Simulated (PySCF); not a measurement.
**triplet C2H6ClNSi at 5 levels**

We compute a comparison of 5 runs (UHF/STO-3G, UHF/3-21G, UB3LYP/6-31G*, UB2PLYP/cc-pVDZ, USCS-MP2/cc-pVDZ) of triplet C2H6ClNSi. Input form: a Python script.

The results are computed with PySCF 2.14.0.

1 further run of the same task is left out (set aside as unsound or not needed).

## 1. Starting point

C2H6ClNSi has 11 atoms, charge 0, and is taken as a triplet. SMILES of the parent species: `C=CN[SiH2]Cl`. The coordinates come from a PBE0-D4/def2-TZVP relaxation. This is one conformer, not always the lowest. That shape belongs to the parent species and isn't relaxed for this state.

Bond lengths: C1–C2 1.330 Å, C2–N3 1.387 Å, N3–Si4 1.712 Å, Si4–Cl5 2.062 Å, C1–H6 1.080 Å, C1–H7 1.085 Å, C2–H8 1.087 Å, N3–H9 1.010 Å, Si4–H10 1.477 Å, Si4–H11 1.478 Å. Some angles: C1–C2–N3 126.2°, C2–N3–Si4 125.4°, N3–Si4–Cl5 114.0°, C1–C2–H8 120.0°, N3–C2–H8 113.8°, C2–C1–H6 120.2°, C2–C1–H7 122.0°, C2–N3–H9 114.3°, Si4–N3–H9 119.0°, N3–Si4–H10 107.6°.

## 2. The energy at UHF/STO-3G (run 1)

Input file job.py:

```python
from pyscf import gto

mol = gto.Mole()
mol.atom = '''
C      0.281900     2.050400     0.644700
C     -0.164600     0.953500     0.039600
N      0.494200    -0.264700    -0.038900
Si    -0.196000    -1.732800    -0.584600
Cl    -1.342800    -2.696800     0.832700
H     -0.304700     2.957600     0.626700
H      1.232900     2.073400     1.165800
H     -1.124900     0.965800    -0.469700
H      1.379100    -0.290600     0.446900
H      0.911900    -2.646300    -0.931400
H     -1.101500    -1.426300    -1.711300
'''
mol.max_memory = 1860
mol.verbose = 4
mol.basis = 'sto-3g'
mol.spin = 2
mol.build()

calc0 = mol.UHF()
calc0.conv_tol = 1e-10
calc0.kernel()
if not calc0.converged:
    calc0 = calc0.newton().run(calc0.mo_coeff, calc0.mo_occ)

e_tot = calc0.e_tot
print(f'total energy: {e_tot:.8f} hartree')
```

On the command line:

```sh
OMP_NUM_THREADS=1 python job.py
```

Log:

```text
PySCF version 2.14.0

[... 46 lines left out ...]
WARN: HOMO 0.169926893890261 >= LUMO -0.173504597642314
[... 54 lines left out ...]
converged SCF energy = -872.130004028665  <S^2> = 2.0177399  2S+1 = 3.0118034
total energy: -872.13000403 hartree
```

Wall time 0.76 s (1 thread of Intel Xeon 6975P-C (Granite Rapids), shared host); peak memory 0.12 GiB.

## 3. A single-point energy at UHF/3-21G (run 2)

Input file calc.py:

```python
from pyscf import gto, scf

system = gto.M(
    atom=[
    ('C', (0.281900, 2.050400, 0.644700)),
    ('C', (-0.164600, 0.953500, 0.039600)),
    ('N', (0.494200, -0.264700, -0.038900)),
    ('Si', (-0.196000, -1.732800, -0.584600)),
    ('Cl', (-1.342800, -2.696800, 0.832700)),
    ('H', (-0.304700, 2.957600, 0.626700)),
    ('H', (1.232900, 2.073400, 1.165800)),
    ('H', (-1.124900, 0.965800, -0.469700)),
    ('H', (1.379100, -0.290600, 0.446900)),
    ('H', (0.911900, -2.646300, -0.931400)),
    ('H', (-1.101500, -1.426300, -1.711300)),
],
    basis='3-21g',
    verbose=4,
    charge=0,
    spin=2,
    max_memory=1860,
)

mf = scf.UHF(system)
mf.conv_tol = 1e-10
mf.kernel()
if not mf.converged:
    mf = mf.newton().run(mf.mo_coeff, mf.mo_occ)

e_tot = mf.e_tot
print('Final energy', e_tot)
```

On the command line:

```sh
OMP_NUM_THREADS=1 python calc.py
```

Log:

```text
PySCF version 2.14.0

[... 46 lines left out ...]
WARN: HOMO 0.0860831930257921 >= LUMO -0.20527351876073
[... 66 lines left out ...]
converged SCF energy = -877.543940428833  <S^2> = 2.0189739  2S+1 = 3.0126227
Final energy -877.543940428833
```

Run time: 0.82 s. Hardware: 1 thread of Intel Xeon 6975P-C (Granite Rapids), shared host; peak memory 0.12 GiB.

Runs 3 to 4 aren't shown in full; the table further down has their settings and results.

## 4. The energy at USCS-MP2/cc-pVDZ (run 5)

Input file run.py:

```python
from pyscf import gto, scf, mp

mol = gto.M(
    atom='''
C      0.532714     3.874694     1.218306
C     -0.311049     1.801854     0.074833
N      0.933903    -0.500211    -0.073510
Si    -0.370386    -3.274517    -1.104734
Cl    -2.537524    -5.096213     1.573575
H     -0.575800     5.589054     1.184291
H      2.329843     3.918158     2.203043
H     -2.125753     1.825097    -0.887604
H      2.606121    -0.549154     0.844519
H      1.723241    -5.000782    -1.760091
H     -2.081533    -2.695316    -3.233888
''',
    basis='cc-pvdz',
    unit='bohr',
    max_memory=1860,
    verbose=3,
    spin=2,
)

mf = scf.UHF(mol)
mf.conv_tol = 1e-10
mf.kernel()
if not mf.converged:
    mf = mf.newton().run(mf.mo_coeff, mf.mo_occ)

pt = mp.MP2(mf, frozen=13).run()
e_final = mf.e_tot + 1.2 * pt.e_corr_os + pt.e_corr_ss / 3
print('E = %.10f Eh' % e_final)
```

On the command line:

```sh
OMP_NUM_THREADS=1 python run.py
```

Log:

```text
WARN: HOMO 0.079147504801631 >= LUMO -0.207811535137277

converged SCF energy = -882.046082987423  <S^2> = 2.020423  2S+1 = 3.0135846
E(UMP2) = -882.672189332346  E_corr = -0.626106344922555
E(SCS-UMP2) = -882.663967103356  E_corr = -0.617884115932261
E = -882.6639671034 Eh
```

It took 4.5 s on 1 thread of Intel Xeon 6975P-C (Granite Rapids), shared host; peak memory 0.33 GiB.

## 5. The series

```tsv
run	level	integration grid	frozen core orbitals	energy (Eh)	dipole moment (D) of the reference	HOMO energy (eV)	LUMO energy (eV)	wall time
1	UHF/STO-3G	–	–	-872.130004	2.78	-3.76	5.38	0.76 s
2	UHF/3-21G	–	–	-877.543940	3.01	-5.57	1.69	0.82 s
3	UB3LYP/6-31G* (spherical functions)	5	–	-884.149518	2.16	-1.89	–	33 s
4	UB2PLYP/cc-pVDZ	5	13	-883.738242	1.86	-3.36	-1.53	41 s
5	USCS-MP2/cc-pVDZ	–	13	-882.663967	2.03	-5.51	1.65	4.5 s
```

## 6. Outcome

| quantity | value |
| --- | --- |
| run 5: total energy | -882.66397 Eh |
| run 5: dipole moment (Hartree–Fock density) | 2.03 D |
| run 5: HOMO energy (Hartree–Fock orbitals) (highest over α and β) | -5.51 eV |
| run 5: LUMO energy (Hartree–Fock orbitals) (lowest over α and β) | 1.65 eV |
| run 5: correlation energy (13 core orbitals frozen) | -617.9 mEh |
| run 5: ⟨S²⟩ of the reference determinant | 2.020 |

**Reading.** Over runs 1, 2, 3, 4 the dipole moment (its size) runs from 1.86 D (UB2PLYP/cc-pVDZ) to 3.01 D (UHF/3-21G). The two ends differ in method and basis. A double hybrid's value is that of its SCF part. Totals of different functionals can't be ranked against each other. In run 1 the basis is minimal, so the values are rough. All runs together took 80 s, the longest 41 s.
